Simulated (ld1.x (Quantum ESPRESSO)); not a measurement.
# Potentials for Bk that differ in a few settings, part 2 of 2

One potential is built and tested. Then a few of its settings are changed, to learn what that costs or gains.

ld1.x (Quantum ESPRESSO) 7.5; first potential PBE, scalar-relativistic. Step numbers count through all parts.

### 5 Cutoff and ghost test in a Bessel basis

A separate test, outside the generator: the pseudo-atom's Hamiltonian at the reference potential is diagonalised in spherical Bessel functions j_l(qr) that vanish at 20 bohr, with q² up to the cutoff.

All-electron valence levels (Ry): 7s -0.6795, 6d -0.4810, 5f -0.7417, 6p -2.2264, 7p -0.3755. The lowest levels of each channel (Ry) by cutoff; the last column sums, over occupied levels, occupation times the distance from the level at 400 Ry. A positive value at high cutoff is not a bound level.

```
cutoff (Ry)     s #1     d #1     f #1     p #1     p #2  Σ f·Δε (mRy)
          8  -0.6781  -0.4697  -0.0760  -2.1114  -0.3650        6683.0
         15  -0.6794  -0.4805  -0.0765  -2.1439  -0.3685        6481.7
         30  -0.6795  -0.4810  -0.0772  -2.2215  -0.3761        6009.5
         45  -0.6795  -0.4810  -0.0804  -2.2235  -0.3764        5969.0
         70  -0.6795  -0.4810  -0.5097  -2.2263  -0.3766        2088.5
        100  -0.6795  -0.4810  -0.7322  -2.2264  -0.3766          85.5
        120  -0.6795  -0.4810  -0.7409  -2.2265  -0.3766           6.4
        160  -0.6795  -0.4810  -0.7415  -2.2265  -0.3766           1.2
        180  -0.6795  -0.4810  -0.7416  -2.2265  -0.3766           0.8
        230  -0.6795  -0.4810  -0.7416  -2.2265  -0.3766           0.1
        400  -0.6795  -0.4810  -0.7417  -2.2265  -0.3766           0.0
```

The sum stays within 10 mRy from 120 Ry and within 1 mRy from 180 Ry. The sum leaves out empty levels, which can need more. Ghost test: no level below the all-electron spectrum of its channel (s, d, f, p tested).

### 6 Variant: waves 6d (bound, empty): rc 3.80 bohr; local potential the f channel

Bk.in

```
 &input
   title='Bk', zed=97., rel=1, dft='PBE', iswitch=3,
   config='[Rn] 5f9 6d0 7s1 7p0',
   nld=4, rlderiv=4.10, eminld=-4.0, emaxld=5.0, deld=0.02
 /
 &inputp
   pseudotype=2, tm=.true., lloc=3,
   nlcc=.true., rcore=0.90,
   file_pseudopw='Bk.UPF', file_wfcaegen='ae.wfc', file_wfcncgen='nc.wfc', file_beta='beta', file_chi='chi'
 /
4
7S  1  0   1.00   0.00  3.25  3.25  0.0
6P  2  1   6.00   0.00  1.75  1.75  0.0
6D  3  2   0.00   0.00  3.80  3.80  0.0
5F  4  3   9.00   0.00  1.55  1.55  0.0
 &test
   configts(1)='5f9 6p6 6d0 7s1 7p0'
 /
```

Started as:

```bash
$ ld1.x < Bk.in > Bk.out
```

The output, Bk.out (without the banner and most projector matrices):

```text
     Program LD1 v.7.5
     [... all-electron run as in step 2 ...]


     --------------------- Generating NC pseudopotential ---------------------

      Generating local pot.: lloc=3, matching radius rcloc =   1.5500

      Computing core charge for nlcc:

       r > 0.91 : true rho core
       r < 0.91 : rho core = a sin(br)/r    a=  41.68  b=   2.84

      Integrated core pseudo-charge :  19.80

      Wfc   7S  rcut= 3.239  Using Troullier-Martins method

      Wfc   6P  rcut= 1.734  Using Troullier-Martins method

      Wfc   6D  rcut= 3.763  Using Troullier-Martins method

     ------------------- End of pseudopotential generation -------------------

     [... all-electron run as in step 2 ...]


     Computing logarithmic derivative in   4.08188
     Computing logarithmic derivative in   4.08188
     Computing the partial wave expansion
     R is outside the sphere for l=    0 j= 0.00
     R is outside the sphere for l=    1 j= 0.00
     R is outside the sphere for l=    2 j= 0.00
       no projector for channel:   3

     ---------------------- Testing the pseudopotential ----------------------

     Bk
     scalar relativistic calculation

     atomic number is 97.00   valence charge is 17.00
     dft =PBE   lsd =0 sic =0 latt =0  beta=0.20 tr2=1.0E-14
     mesh =1295 r(mesh) =  99.51307 xmin = -7.00 dx = 0.01250

     n l     nl             e AE (Ry)        e PS (Ry)    De AE-PS (Ry)
     4 3     5F   1( 9.00)       -0.74165       -0.74165       -0.00000
     2 1     6P   1( 6.00)       -2.22645       -2.22646        0.00002
     3 2     6D   1( 0.00)       -0.48099       -0.48099        0.00000
     1 0     7S   1( 1.00)       -0.67954       -0.67954        0.00000
     3 1     7P   1( 0.00)       -0.37547       -0.37563        0.00016

     eps = 9.6E-16  iter = 12

     Etot =  -64154.417827 Ry,  -32077.208914 Ha, -872865.321441 eV
     Etotps =  -215.866307 Ry,    -107.933153 Ha,   -2937.010727 eV

     Ekin =     145.927435 Ry,      72.963718 Ha,    1985.443901 eV
     Encl =    -452.904483 Ry,    -226.452241 Ha,   -6162.079408 eV
     Ehrt =     151.927253 Ry,      75.963627 Ha,    2067.075586 eV
     Ecxc =     -74.064763 Ry,     -37.032381 Ha,   -1007.702432 eV
     (Ecc =     -46.435518 Ry,     -23.217759 Ha,    -631.787410 eV)
     Epseu=      13.248250 Ry,       6.624125 Ha,     180.251626 eV

     ---------------------- End of pseudopotential test ----------------------
```

Run time: 4.5 s. Hardware: 1 thread, shared host. This counts the later configuration tests of the new file too.

The new file went through the configuration test as well (its log is not shown).

2 tests gave no usable energy difference (5f8 6p6 6d1 7s2 7p0; 5f9 6p6 6d0 7s0 7p1).

Excitation and ionisation energies from 5f9 6p6 6d0 7s1 7p0, with the error of the potential. A star marks tests that logged a warning.

```csv
valence configuration,charge,ΔE all-electron (eV),error AE − PS (meV)
5f9 6p6 6d0 7s2 7p0,0,-6.524,+4.7
5f9 6p6 6d0 7s0 7p0 *,+2,12.179,-17
5f8 6p6 6d0 7s0 7p0 *,+3,36.781,+37
5f10 6p6 6d0 7s0 7p0,+1,0.754,-167
5f7 6p6 6d0 7s0 7p0,+4,76.393,-196
```

With this change the loose cutoff stays at 120 Ry, the largest error in the tests that it solved is -196 meV (5f7 6p6 6d0 7s0 7p0) and a bound ghost appears (s, p, d).

### 7 Comparison

The summary covers parts 1 to 2.

Cutoffs, loose and tight: the cutoffs (Ry, on a coarse ladder) from which the occupation-weighted sum of valence levels, in a spherical-Bessel basis at the reference potential, stays within 10 and 1 mRy of its value at 400 Ry; empty and scattering waves don't count. The number of plane waves in a given cell goes as the cutoff to the power 3/2; it is given for the loose cutoff, relative to the first potential. Test errors are all-electron less pseudo. The phase difference is the largest within 1 Ry of zero, over the channels with partial waves.

| change | outcome | cutoff, loose | cutoff, tight | plane waves, relative | bound ghosts | largest test error (meV) | phase difference near zero (rad) |
| --- | --- | --- | --- | --- | --- | --- | --- |
| first potential | generated | 120 Ry | 180 Ry | 1.00 | none | -174 (1 test unsolved) | 3.089 |
| waves 6d (bound, empty): rc 3.80 bohr; local potential the f channel | generated | 120 Ry | 160 Ry | 1.00 | s, p, d | -196 (2 tests unsolved) | 0.095 |

**Reading.** 1 of the 2 potentials written has a bound ghost.

The first potential by itself. The worst unpolarised test, 5f7 6p6 6d0 7s0 7p0, is off by 174 meV on 76.4 eV; by total energies transferability rates as fair for so large an energy. That test lies far up in energy; among those under 40 eV, nearer to bonding, the largest error is 170 meV. Of the tests 1 gave no usable energy difference, which is a warning in itself. By its cutoff, 120 Ry for the looser tolerance, it is hard. The slowest occupied level is 5f: taken alone it needs 120 Ry to come within 1 mRy, against 60 Ry for 6p. The ghost test, which looks below the valence levels, finds nothing, but the pseudo curve has an extra pole at negative energy (s at -0.07 Ry): a spurious bound state among the atom's levels is likely, and the file can't be cleared.
